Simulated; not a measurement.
# Mo2Rh: a trial structure relaxed, part 2 of 3

Where does Mo2Rh go from the start given, AlB2 type (P6/mmm, No. 191)?

DFT r2SCAN, scalar-relativistic, plane waves, PAW. The steps go on from the part before.

### 3 Coarse relaxation

The input, input.yaml:

```yaml
crystal:
  lattice:
    - [3.6252729896, 0.0, 0.0]
    - [-1.8126364948, 3.1395785046, 0.0]
    - [0.0, 0.0, 3.914331301]
  atoms:
    - { symbol: Mo, position: [0.3333333333, 0.6666666667, 0.5] }
    - { symbol: Mo, position: [0.6666666667, 0.3333333333, 0.5] }
    - { symbol: Rh, position: [0.0, 0.0, 0.0] }
basis:
  ecutwfc: 500
kpoints:
  mp_grid: { grid: [6, 6, 4] }
hamiltonian:
  xc: r2scan
scf:
  occupations: { method: gaussian, width: 0.1 }
  lower_state_search: "off"
output:
  forces: true
  stress: true
  eigenvalues: true
relax:
  adjacent_minimum: "off"
  f_tol: 0.04
  max_steps: 70
  cell: { stress_tol: 0.4 }
```

On the command line:

```console
> dft run input.yaml --threads 1 --pin off --max-ram 2560MiB --backend cpu --events-out ev --progress --plain --runs-dir out
```

Log:

```text
Warning: RAYON_NUM_THREADS=1 ignored (pool sized by the plan → 1); use --threads N
Engine: dft, aarch64-unknown-linux-gnu
Pseudopotentials: kind: paw
Pseudopotential: Mo, paw, valence charge 14, recommended cutoff 500 eV (meta_gga), Mo.paw
Pseudopotential: Rh, paw, valence charge 17, recommended cutoff 500 eV (meta_gga), Rh.paw
Functional definition: r2SCAN
  parameter k0 = 0.174
  parameter k1 = 0.065
  parameter a1 = 4.9479
  exchange = r2scan_x(k0 = k0, k1 = k1, a1 = a1)
  correlation = r2scan_c
Crystal: 3 atoms, lattice volume = 44.552 Å³
Basis set: ecut = 500 eV, 1143 PW (Γ), exchange–correlation on 108×108×120 points (64 copies of the dense FFT grid, shifted against one another)
Bands: 27, of which v1, the nominal top of the filled ones, is band 23 counted from 1 (22 counted from 0)
Symmetry: 24 space group operations
Space group: P6/mmm (ITA 191), of the structure as read, at distance tolerance 3.5e-5 Å
k-points: 21 of 144
Non-local potential: Mo, projectors of the file, l = 0: 3, l = 1: 2, l = 2: 2, l = 3: 1
Non-local potential: Rh, projectors of the file, l = 0: 3, l = 1: 2, l = 2: 2, l = 3: 1
PAW form: soft (Blöchl's): semilocal exchange-correlation on the pseudo side does not see the compensation charge
PAW frozen core: Mo, regenerated for the run's functional (the file was generated under x = pbe(κ = 0.804, μ = 0.2195149727645171), c = pbe(β = 0.06672455060314922))
PAW frozen core: Rh, regenerated for the run's functional (the file was generated under x = pbe(κ = 0.804, μ = 0.2195149727645171), c = pbe(β = 0.06672455060314922))
PAW one-centre angular grid: Mo, 590 points (default); XC on 160 Gauss nodes
PAW one-centre angular grid: Rh, 590 points (default); XC on 160 Gauss nodes
Initial density: superposition of atomic densities (neutral atoms: chi_scale 0, normalization atom), corrected by the library's trained network
Initial wavefunctions: pseudopotential atomic-orbital guess
Functional: x = r2scan, c = r2scan; τ floored in thin density (d = 2e-4 eV/Å³)
SCF iter   1: F=-16344.817542 eV  HF=-16345.300397 eV  |F-HF|=4.83e-1  |Δ(HF+E_count)|=         —  Δρ=2.92e-2  dr2=6.35e-1  dr2_τ=1.05e-1  ethr=1.77e-3  ⟨swp⟩=5.4  Hψ=2349  notcnv=0
preconditioner: auto → Kerker (q_TF=auto, 2.733 Å⁻¹)  [metal: Δε(μ)=0.091 eV  Ē_g=5.686 eV  σ=0.100 eV  W_gap=0.46  n_scr=20 (ndim 8)  ℏωp=25.5 eV  f_vac=0.000  D(μ)=3.41/eV (n_scr^D=28)]
SCF iter   2: F=-16345.280496 eV  HF=-16345.280738 eV  |F-HF|=2.42e-4  |Δ(HF+E_count)|=   1.97e-2  Δρ=1.24e-2  dr2=3.30e-2  dr2_τ=2.69e-2  ethr=1.41e-3  ⟨swp⟩=2.0  Hψ=897  notcnv=0  defer=2
SCF iter   3: F=-16345.288420 eV  HF=-16345.287688 eV  |F-HF|=7.33e-4  |Δ(HF+E_count)|=   6.95e-3  Δρ=6.76e-3  dr2=1.13e-2  dr2_τ=4.46e-4  ethr=7.33e-5  ⟨swp⟩=2.3  Hψ=895  notcnv=0  defer=3
SCF iter   4: F=-16345.290929 eV  HF=-16345.290763 eV  |F-HF|=1.67e-4  |Δ(HF+E_count)|=   3.07e-3  Δρ=1.51e-3  dr2=1.04e-3  dr2_τ=5.47e-5  ethr=2.50e-5  ⟨swp⟩=2.3  Hψ=1010  notcnv=0  defer=3
SCF iter   5: F=-16345.291027 eV  HF=-16345.291157 eV  |F-HF|=1.30e-4  |Δ(HF+E_count)|=   3.95e-4  Δρ=5.91e-4  dr2=2.96e-4  dr2_τ=1.28e-5  ethr=2.32e-6  ⟨swp⟩=2.0  Hψ=876  notcnv=0  defer=3
SCF iter   6: F=-16345.291195 eV  HF=-16345.291192 eV  |F-HF|=3.16e-6  |Δ(HF+E_count)|=   3.51e-5  Δρ=1.27e-4  dr2=1.10e-5  dr2_τ=5.73e-7  ethr=6.59e-7  ⟨swp⟩=2.0  Hψ=851  notcnv=0  defer=3
SCF iter   7: F=-16345.291202 eV  HF=-16345.291204 eV  |F-HF|=1.29e-6  |Δ(HF+E_count)|=   1.12e-5  Δρ=6.96e-5  dr2=2.90e-6  dr2_τ=1.67e-7  ethr=2.44e-8  ⟨swp⟩=2.0  Hψ=785  notcnv=0  defer=3
SCF iter   8: F=-16345.291204 eV  HF=-16345.291204 eV  |F-HF|=5.38e-8  |Δ(HF+E_count)|=   5.80e-7  Δρ=1.76e-5  dr2=1.18e-7  dr2_τ=1.12e-8  ethr=6.44e-9  ⟨swp⟩=2.0  Hψ=773  notcnv=0  defer=3
SCF iter   9: F=-16345.291204 eV  HF=-16345.291204 eV  |F-HF|=1.65e-9  |Δ(HF+E_count)|=   2.70e-8  Δρ=4.24e-6  dr2=7.02e-9  dr2_τ=3.60e-10  ethr=2.22e-10  ⟨swp⟩=4.7  Hψ=1857  notcnv=0
SCF 1 converged in 9 iterations: F = -16345.291204 eV  dr2 = 7.02e-9
relax step   1: F+E_penalty+E_count = -16345.29120418 eV  Δ(F+E_penalty+E_count) = +0.000e0 eV  max|allowed force component| = 7.895e-16 eV/Å  Δτ_max = 0.0000 Å  P = +54.482 GPa  Ω = 44.552 Å³  (9 SCF iters, dr2 threshold 1.00e-7 eV, accepted)
Crystal: 3 atoms, lattice volume = 48.645 Å³
Basis set: ecut = 500 eV, 1197 PW (Γ), exchange–correlation on 108×108×120 points (64 copies of the dense FFT grid, shifted against one another)
Initial density: handed on by an earlier stage of this run
Initial wavefunctions: those handed on with the density
iter 1 solved again at ethr=1.03e-3 eV; its pass at ethr=3.10e-3 eV (dr2=4.62e-1 eV) is discarded
SCF iter   1: F=-16346.529491 eV  HF=-16346.197417 eV  |F-HF|=3.32e-1  |Δ(HF+E_count)|=         —  Δρ=2.28e-2  dr2=4.66e-1  dr2_τ=8.30e-1  ethr=1.03e-3  ⟨swp⟩=1.0  Hψ=3469  notcnv=0
preconditioner: auto → Kerker (q_TF=auto, 2.693 Å⁻¹)  [metal: Δε(μ)=0.048 eV  Ē_g=4.912 eV  σ=0.100 eV  W_gap=0.25  n_scr=20 (ndim 8)  ℏωp=24.4 eV  f_vac=0.000  D(μ)=3.80/eV (n_scr^D=52)]
SCF iter   2: F=-16346.873766 eV  HF=-16346.939241 eV  |F-HF|=6.55e-2  |Δ(HF+E_count)|=   7.42e-1  Δρ=1.37e-2  dr2=9.16e-2  dr2_τ=2.72e-2  ethr=1.03e-3  ⟨swp⟩=2.0  Hψ=1134  notcnv=0
SCF iter   3: F=-16346.922968 eV  HF=-16346.931102 eV  |F-HF|=8.13e-3  |Δ(HF+E_count)|=   8.14e-3  Δρ=5.46e-3  dr2=1.46e-2  dr2_τ=5.04e-4  ethr=2.03e-4  ⟨swp⟩=1.3  Hψ=833  notcnv=0
SCF iter   4: F=-16346.927340 eV  HF=-16346.929479 eV  |F-HF|=2.14e-3  |Δ(HF+E_count)|=   1.62e-3  Δρ=2.92e-3  dr2=3.37e-3  dr2_τ=8.47e-4  ethr=3.24e-5  ⟨swp⟩=2.0  Hψ=1120  notcnv=0
SCF iter   5: F=-16346.928610 eV  HF=-16346.928739 eV  |F-HF|=1.29e-4  |Δ(HF+E_count)|=   7.40e-4  Δρ=9.51e-4  dr2=3.25e-4  dr2_τ=2.00e-5  ethr=7.49e-6  ⟨swp⟩=2.2  Hψ=935  notcnv=0
SCF iter   6: F=-16346.928706 eV  HF=-16346.928715 eV  |F-HF|=9.04e-6  |Δ(HF+E_count)|=   2.40e-5  Δρ=2.17e-4  dr2=2.67e-5  dr2_τ=1.74e-6  ethr=7.23e-7  ⟨swp⟩=2.0  Hψ=980  notcnv=0
SCF iter   7: F=-16346.928722 eV  HF=-16346.928723 eV  |F-HF|=8.03e-7  |Δ(HF+E_count)|=   8.16e-6  Δρ=5.63e-5  dr2=2.54e-6  dr2_τ=1.82e-7  ethr=5.93e-8  ⟨swp⟩=2.0  Hψ=787  notcnv=0
SCF iter   8: F=-16346.928723 eV  HF=-16346.928723 eV  |F-HF|=5.54e-8  |Δ(HF+E_count)|=   4.93e-7  Δρ=1.54e-5  dr2=1.56e-7  dr2_τ=8.75e-9  ethr=6.67e-10  ⟨swp⟩=4.1  Hψ=2342  notcnv=0
SCF 2 converged in 8 iterations: F = -16346.928723 eV  dr2 = 1.56e-7
relax step   2: F+E_penalty+E_count = -16346.92872328 eV  Δ(F+E_penalty+E_count) = -1.638e0 eV  max|allowed force component| = 2.961e-16 eV/Å  Δτ_max = 0.0000 Å  P = +18.203 GPa  Ω = 48.645 Å³  energy of the carried Pulay correction = -1.552e-3 eV  (8 SCF iters, dr2 threshold 3.00e-7 eV, accepted)
Crystal: 3 atoms, lattice volume = 49.152 Å³
Basis set: ecut = 500 eV, 1231 PW (Γ), exchange–correlation on 108×108×120 points (64 copies of the dense FFT grid, shifted against one another)
iter 1 solved again at ethr=1.07e-4 eV; its pass at ethr=3.10e-3 eV (dr2=4.79e-2 eV) is discarded
SCF iter   1: F=-16347.662059 eV  HF=-16347.396177 eV  |F-HF|=2.66e-1  |Δ(HF+E_count)|=         —  Δρ=8.65e-3  dr2=4.89e-2  dr2_τ=3.47e-1  ethr=1.07e-4  ⟨swp⟩=1.0  Hψ=3411  notcnv=0
preconditioner: auto → Kerker (q_TF=auto, 2.688 Å⁻¹)  [metal: Δε(μ)=0.081 eV  Ē_g=4.699 eV  σ=0.100 eV  W_gap=0.39  n_scr=20 (ndim 8)  ℏωp=24.3 eV  f_vac=0.000  D(μ)=2.67/eV (n_scr^D=20)]
SCF iter   2: F=-16347.710608 eV  HF=-16347.711053 eV  |F-HF|=4.45e-4  |Δ(HF+E_count)|=   3.15e-1  Δρ=5.03e-3  dr2=8.10e-3  dr2_τ=1.37e-3  ethr=1.07e-4  ⟨swp⟩=2.1  Hψ=1221  notcnv=0
SCF iter   3: F=-16347.712083 eV  HF=-16347.712104 eV  |F-HF|=2.11e-5  |Δ(HF+E_count)|=   1.05e-3  Δρ=2.54e-3  dr2=2.68e-3  dr2_τ=1.57e-4  ethr=1.80e-5  ⟨swp⟩=1.9  Hψ=998  notcnv=0
SCF iter   4: F=-16347.712879 eV  HF=-16347.712937 eV  |F-HF|=5.73e-5  |Δ(HF+E_count)|=   8.32e-4  Δρ=7.19e-4  dr2=2.49e-4  dr2_τ=2.86e-5  ethr=5.95e-6  ⟨swp⟩=2.0  Hψ=873  notcnv=0
SCF iter   5: F=-16347.712930 eV  HF=-16347.713014 eV  |F-HF|=8.40e-5  |Δ(HF+E_count)|=   7.78e-5  Δρ=3.98e-4  dr2=1.45e-4  dr2_τ=9.85e-6  ethr=5.53e-7  ⟨swp⟩=2.0  Hψ=782  notcnv=0
SCF iter   6: F=-16347.713024 eV  HF=-16347.713027 eV  |F-HF|=3.36e-6  |Δ(HF+E_count)|=   1.28e-5  Δρ=1.33e-4  dr2=1.39e-5  dr2_τ=1.67e-7  ethr=3.22e-7  ⟨swp⟩=1.9  Hψ=667  notcnv=0
SCF iter   7: F=-16347.713032 eV  HF=-16347.713032 eV  |F-HF|=2.89e-7  |Δ(HF+E_count)|=   4.85e-6  Δρ=2.30e-5  dr2=3.53e-7  dr2_τ=1.25e-8  ethr=3.09e-8  ⟨swp⟩=2.0  Hψ=775  notcnv=0
SCF iter   8: F=-16347.713032 eV  HF=-16347.713032 eV  |F-HF|=5.67e-9  |Δ(HF+E_count)|=   4.18e-7  Δρ=6.94e-6  dr2=3.32e-8  dr2_τ=7.99e-10  ethr=6.67e-10  ⟨swp⟩=5.6  Hψ=2163  notcnv=0
SCF 3 converged in 8 iterations: F = -16347.713032 eV  dr2 = 3.32e-8
relax step   3: F+E_penalty+E_count = -16347.71303233 eV  Δ(F+E_penalty+E_count) = -7.843e-1 eV  max|allowed force component| = 1.258e-15 eV/Å  Δτ_max = 0.0000 Å  P = +7.463 GPa  Ω = 49.152 Å³  energy of the carried Pulay correction = -1.599e-3 eV  (8 SCF iters, dr2 threshold 3.00e-7 eV, accepted)
[... from here on, the SCF cycles and remarks between the steps are left out ...]
relax step   4: F+E_penalty+E_count = -16348.20480225 eV  Δ(F+E_penalty+E_count) = -4.918e-1 eV  max|allowed force component| = 5.798e-16 eV/Å  Δτ_max = 0.0000 Å  P = +2.971 GPa  Ω = 48.723 Å³  energy of the carried Pulay correction = -1.305e-3 eV  (8 SCF iters, dr2 threshold 3.00e-7 eV, accepted)
relax step   5: F+E_penalty+E_count = -16348.56702485 eV  Δ(F+E_penalty+E_count) = -3.622e-1 eV  max|allowed force component| = 9.869e-17 eV/Å  Δτ_max = 0.0000 Å  P = +1.857 GPa  Ω = 47.772 Å³  energy of the carried Pulay correction = -8.165e-4 eV  (8 SCF iters, dr2 threshold 3.00e-7 eV, accepted)
relax step   6: F+E_penalty+E_count = -16348.94909875 eV  Δ(F+E_penalty+E_count) = -3.821e-1 eV  max|allowed force component| = 5.798e-16 eV/Å  Δτ_max = 0.0000 Å  P = +3.061 GPa  Ω = 46.634 Å³  energy of the carried Pulay correction = -2.497e-4 eV  (9 SCF iters, dr2 threshold 3.00e-7 eV, accepted)
relax step   7: F+E_penalty+E_count = -16349.45219679 eV  Δ(F+E_penalty+E_count) = -5.031e-1 eV  max|allowed force component| = 1.480e-16 eV/Å  Δτ_max = 0.0000 Å  P = +4.585 GPa  Ω = 45.390 Å³  energy of the carried Pulay correction = +3.703e-4 eV  (9 SCF iters, dr2 threshold 3.00e-7 eV, accepted)
relax step   8: F+E_penalty+E_count = -16349.89098019 eV  Δ(F+E_penalty+E_count) = -4.388e-1 eV  max|allowed force component| = 5.428e-16 eV/Å  Δτ_max = 0.0000 Å  P = +8.065 GPa  Ω = 44.015 Å³  energy of the carried Pulay correction = +1.058e-3 eV  (9 SCF iters, dr2 threshold 3.00e-7 eV, accepted)
relax step   9: F+E_penalty+E_count = -16349.85101225 eV  Δ(F+E_penalty+E_count) = +3.997e-2 eV  max|allowed force component| = 5.181e-16 eV/Å  Δτ_max = 0.0000 Å  P = +8.484 GPa  Ω = 43.729 Å³  energy of the carried Pulay correction = +1.289e-3 eV  (7 SCF iters, dr2 threshold 3.00e-7 eV, rejected (line search))
relax step  10: F+E_penalty+E_count = -16349.97735986 eV  Δ(F+E_penalty+E_count) = -8.638e-2 eV  max|allowed force component| = 2.961e-16 eV/Å  Δτ_max = 0.0000 Å  P = +2.649 GPa  Ω = 44.670 Å³  energy of the carried Pulay correction = +8.341e-4 eV  (10 SCF iters, accepted)
relax step  11: F+E_penalty+E_count = -16349.98145131 eV  Δ(F+E_penalty+E_count) = -4.091e-3 eV  max|allowed force component| = 2.220e-16 eV/Å  Δτ_max = 0.0000 Å  P = -0.087 GPa  Ω = 45.108 Å³  energy of the carried Pulay correction = +6.614e-4 eV  (6 SCF iters, dr2 threshold 3.00e-7 eV, accepted)
relax step  12: F+E_penalty+E_count = -16349.99591254 eV  Δ(F+E_penalty+E_count) = -1.446e-2 eV  max|allowed force component| = 2.961e-16 eV/Å  Δτ_max = 0.0000 Å  P = +0.381 GPa  Ω = 45.108 Å³  stress off target by 5.58e-1 GPa  SCF on the basis re-selected at this cell (its energy is not comparable with the rows above)  (7 SCF iters)
relax step  13: F+E_penalty+E_count = -16349.99600577 eV  Δ(F+E_penalty+E_count) = -9.323e-5 eV  max|allowed force component| = 5.921e-16 eV/Å  Δτ_max = 0.0000 Å  P = -0.003 GPa  Ω = 45.172 Å³  energy of the carried Pulay correction = -2.832e-5 eV  (4 SCF iters, dr2 threshold 3.00e-7 eV, accepted)
Basis set: ecut = 500 eV, 1137 PW (Γ), exchange–correlation on 144×144×80 points (64 copies of the dense FFT grid, shifted against one another)
iter 1 solved again at ethr=5.59e-8 eV; its pass at ethr=3.10e-3 eV (dr2=2.51e-5 eV) is discarded
SCF iter   1: F=-16349.996043 eV  HF=-16349.996000 eV  |F-HF|=4.36e-5  |Δ(HF+E_count)|=         —  Δρ=1.59e-4  dr2=4.54e-7  dr2_τ=8.21e-8  ethr=5.59e-8  ⟨swp⟩=4.0  Hψ=3945  notcnv=0
preconditioner: auto → none  [metal: Δε(μ)=0.026 eV  Ē_g=4.731 eV  σ=0.100 eV  W_gap=0.15  n_scr=8 (ndim 8)  ℏωp=25.3 eV  f_vac=0.000  D(μ)=2.37/eV (n_scr^D=26)]
SCF iter   2: F=-16349.996043 eV  HF=-16349.996032 eV  |F-HF|=1.15e-5  |Δ(HF+E_count)|=   3.23e-5  Δρ=8.26e-5  dr2=5.80e-7  dr2_τ=8.65e-7  ethr=1.01e-9  ⟨swp⟩=2.0  Hψ=790  notcnv=0
SCF iter   3: F=-16349.996042 eV  HF=-16349.996039 eV  |F-HF|=2.08e-6  |Δ(HF+E_count)|=   7.70e-6  Δρ=7.27e-5  dr2=2.59e-6  dr2_τ=4.73e-7  ethr=1.01e-9  ⟨swp⟩=2.0  Hψ=969  notcnv=0  recentre
SCF iter   4: F=-16349.996044 eV  HF=-16349.996044 eV  |F-HF|=1.04e-7  |Δ(HF+E_count)|=   4.07e-6  Δρ=8.41e-6  dr2=5.18e-9  dr2_τ=7.56e-9  ethr=1.01e-9  ⟨swp⟩=2.0  Hψ=784  notcnv=0
SCF iter   5: F=-16349.996044 eV  HF=-16349.996044 eV  |F-HF|=8.15e-10  |Δ(HF+E_count)|=   1.05e-7  Δρ=1.34e-6  dr2=2.59e-10  dr2_τ=8.75e-11  ethr=4.27e-12  ⟨swp⟩=4.1  Hψ=2087  notcnv=0
SCF 14 converged in 5 iterations: F = -16349.996044 eV  dr2 = 2.59e-10
relax step  14: F+E_penalty+E_count = -16349.99604366 eV  Δ(F+E_penalty+E_count) = -3.788e-5 eV  max|allowed force component| = 4.688e-16 eV/Å  Δτ_max = 0.0000 Å  P = -0.001 GPa  Ω = 45.172 Å³  stress off target by 8.95e-3 GPa  SCF on the basis re-selected at this cell (its energy is not comparable with the rows above)  (5 SCF iters)
basis re-selected at this cell: Δ(F+E_penalty+E_count) = -3.788e-5 eV, ΔP = +0.002 GPa vs the last step (what re-selecting the basis moved, of the pressure what is left beyond the Pulay correction that the steps carried, after the strain that the cell walked since its last selection, with what the two solves' SCF thresholds leave and, on support functions, any second-order correction that the steps lacked; it is no measure of the basis error at this ecutwfc). The dense FFT grid was sized anew with the basis: this SCF ran on 36×36×20 points, the steps before it on 32×32×20, so part of this shift can come from that change (see relax.cell in the input reference). This SCF's stress stands 8.95e-3 GPa from its target on what of the cell is left free (relax.cell.stress_tol is 4.00e-1 GPa) and its largest allowed force component is 4.69e-16 eV/Å (relax.f_tol is 4.00e-2 eV/Å): within both
SCF converged after 5 iterations
Free energy (F): -16349.996044 eV
Harris-Foulkes:  -16349.996044 eV  (|F-HF|=8.15e-10)
Internal energy: -16349.984187 eV  (E = F + TS)
E sigma→0 (E₀):  -16349.990115 eV
Entropy (-TS):   -0.011857 eV (-3.952 meV/atom)
Fermi energy:    20.962443 eV
--- Per-component energies (eV) ---
  E_band       = -241.532778
  E_kinetic    = 1457.067822
  E_local      = -3259.139526  (includes V_loc(G=0)·N_el)
  E_nonlocal   = 642.242398
  E_hartree    = 1127.813134
  E_xc         = -574.201401
  E_vxc        = -827.596705  (∫ρ·V_xc dr)
  E_paw        = -10039.664441  (= ΣΔE_a)
  E_vpaw       = -565.251662  (= ΣTr[D̂ρ^β])
  E_aug_tail   = 0.000636  (compensation charges beyond the density's cutoff)
  E_vtau       = 55.518261  (kinetic-family band-sum trace: ∫τ·v_τ [+ j·A + Jᵃ·Aᵃ] dr)
  E_ewald      = -5703.290443
  E_core_change = -0.812367  (= ΣΔE_core)
  E_smearing   = -0.011857  (= −TS)
  E_closure    = 0.000000  (closes the sum)
  Σ components = -16349.996044   (vs F -16349.996044, Δ=0.00e0)
--- Forces (eV/Å), atoms counted from 1 ---
  atom   1  Mo     0.00000000    -0.00000000    -0.00000000
  atom   2  Mo    -0.00000000     0.00000000     0.00000000
  atom   3  Rh     0.00000000     0.00000000     0.00000000
  max |Σ_I F_I| component: 7.40e-17 eV/Å
--- Stress (GPa, compression-positive) ---
        0.003647       0.000000       0.000000
        0.000000       0.003647       0.000000
        0.000000       0.000000      -0.008947
  P = ⅓ Tr σ = -0.0006 GPa (-0.006 kbar)
--- Band table (eV; the first three rows and the last of 21) ---
  k-point 0: bands = ["-59.7066", "-41.7112", "-41.2953", "-26.8064", "-26.8064", "-26.5596", "-15.5288", "-15.5288", "-14.4847", "-14.2744", "-14.2744", "-14.2050", "13.5758", "15.6999", "17.9662", "17.9662", "18.7327", "18.9823", "18.9823", "19.0203", "19.7528", "19.7528", "20.4811", "20.4811", "22.1293", "22.1293", "25.0467"]
  k-point 1: bands = ["-59.6875", "-41.6413", "-41.2303", "-26.7843", "-26.7843", "-26.7544", "-15.4534", "-15.4534", "-15.0757", "-14.7279", "-14.2264", "-14.2264", "15.1951", "16.7873", "16.7873", "17.2438", "17.2438", "17.3027", "20.5092", "20.7773", "20.7773", "20.8792", "20.8792", "21.8078", "21.8078", "21.9619", "23.8283"]
  k-point 2: bands = ["-59.6683", "-41.5705", "-41.1644", "-26.9452", "-26.7621", "-26.7621", "-15.6309", "-15.3767", "-15.3767", "-15.2237", "-14.1778", "-14.1778", "15.7198", "15.7198", "16.3178", "16.3178", "17.5240", "18.1469", "20.6471", "20.6471", "21.1512", "21.1512", "21.7305", "21.7305", "23.7493", "23.7493", "23.9455"]
  k-point 20: bands = ["-59.6683", "-41.3702", "-41.3702", "-26.9497", "-26.7647", "-26.7647", "-15.5267", "-15.4246", "-15.4246", "-14.7815", "-14.7815", "-13.9943", "15.3759", "16.8271", "16.8271", "17.7527", "18.0457", "18.0457", "18.8026", "18.8026", "19.8767", "19.8767", "21.7573", "22.4315", "24.7217", "25.5620", "25.5620"]
--- Relaxed structure (12 steps of the walk, 11 accepted, 2 SCFs on fresh bases) ---
  F+E_penalty+E_count = -16349.99604366 eV   max|allowed force component| = 4.688e-16 eV/Å   (the final SCF, on the basis selected at the relaxed cell)
  cell:  # Å, volume = 45.1721 Å³
    - [4.390867840933688, 4.46422057348901e-33, 3.2825151275654493e-34]
    - [-2.195433920466844, 3.8026030949087035, -5.6730430004622104e-18]
    - [4.961941471858509e-34, -7.072978030625994e-18, 2.7054460072189763]
  atoms:
    - { symbol: Mo, position: [0.3333333333333332, 0.6666666666666664, 0.49999999999999994] }
    - { symbol: Mo, position: [0.6666666666666666, 0.3333333333333332, 0.49999999999999994] }
    - { symbol: Rh, position: [2.3647389743142884e-34, -2.479303144387637e-34, 2.4643718484815444e-35] }
```

Run time: 55 s. Hardware: 1 thread of Arm Neoverse V2, shared host; peak memory 0.44 GiB.

Step by step:

```
step  E - E(step 1) (eV/cell)  largest force component (eV/Å)  pressure (GPa)  volume (Å³)
   1                   0.0000                          0.0000           54.48        44.55
   2                  -1.6375                          0.0000           18.20        48.65
   3                  -2.4218                          0.0000            7.46        49.15
   4                  -2.9136                          0.0000            2.97        48.72
   5                  -3.2758                          0.0000            1.86        47.77
   6                  -3.6579                          0.0000            3.06        46.63
   7                  -4.1610                          0.0000            4.58        45.39
   8                  -4.5998                          0.0000            8.06        44.01
   9                  -4.5598                          0.0000            8.48        43.73
  10                  -4.6862                          0.0000            2.65        44.67
  11                  -4.6902                          0.0000           -0.09        45.11
  12                  -4.7047                          0.0000            0.38        45.11
  13                  -4.7048                          0.0000            0.00        45.17
  14                  -4.7048                          0.0000            0.00        45.17
```

Step 1 is the start. Steps 12, 14 each repeat the geometry before them on a plane-wave basis chosen anew, so the energy can jump there without any move. Step 9 was tried and not accepted.

|  | before | after | change |
| --- | --- | --- | --- |
| a (Å) | 3.625 | 4.391 | +21.1 % |
| b (Å) | 3.625 | 4.391 | +21.1 % |
| c (Å) | 3.914 | 2.705 | -30.9 % |
| volume (Å³/atom) | 14.85 | 15.06 | +1.4 % |
| shortest distance (Å) | 2.093 | 2.535 | +21.1 % |
| space group (0.01 Å) | P6/mmm | P6/mmm | same |

The run keeps the 24 symmetry operations of the start, so it could not have lowered the symmetry.

(Part 2 of 3 ends here.)
